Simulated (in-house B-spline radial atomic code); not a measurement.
**Ac¹⁰⁺: ionisation energy by several methods**

The task here is to estimate one member of a computed series from the others.

Method: scalar-relativistic (X2C), several functionals, spin-polarised, exact exchange averaged over the configuration; spherical all-electron atom at the radial basis limit. Code: in-house B-spline radial atomic code version 1.

### The system

```
element       : actinium (Z = 89)
charge        : +10
electrons     : 79
configuration : [Xe] 4f14 5d10 6s1
nucleus       : Fermi, rms radius 5.670 fm
```

Outer shells as boxes (Hund's rule):

[Xe] 4f14 5d10 6s1
```
[Xe] core
4f [↑↓][↑↓][↑↓][↑↓][↑↓][↑↓][↑↓]
5d [↑↓][↑↓][↑↓][↑↓][↑↓]
6s [↑ ]
```

Where spins are not typed, each open shell is filled with up spins first.

Set-up of the first run:

Settings of the run:

```ini
Z = 89
electrons = 79.0
configuration = [Xe] 4f14 5d10 6s1
hamiltonian = x2c
method = hse06
spin_polarised = True
nucleus = fermi
rms_radius = 5.669742287528599
mass_number = 227
atomic_mass = 227.027750594
speed_of_light = 137.035999084
exact_exchange = averaged over the configuration
```

Started as:

```console
python run_scf.py task.json out
```

The settings of every run stand in task.json; they run in order.

Among the steps run: HSE06; LC-ωPBE; PBE0; CAM-B3LYP; r2SCAN0.

One of the session's tables, all rows but one given; the rest of the session is left out.

```
   method  ΔSCF (eV)
     PBE0     163.06
  r2SCAN0     162.46
    HSE06     163.05
  LC-ωPBE          ?
CAM-B3LYP     163.59
```

**Question.** Estimate the row for LC-ωPBE.

The run gave: ΔSCF (eV): 163.28. In the column «ΔSCF (eV)» it lies between PBE0 (163.06) and CAM-B3LYP (163.59).

Timing: 5 timed runs behind this needed 1.2 to 4 s of wall time each (median 3.1 s), on one thread (processor not recorded).
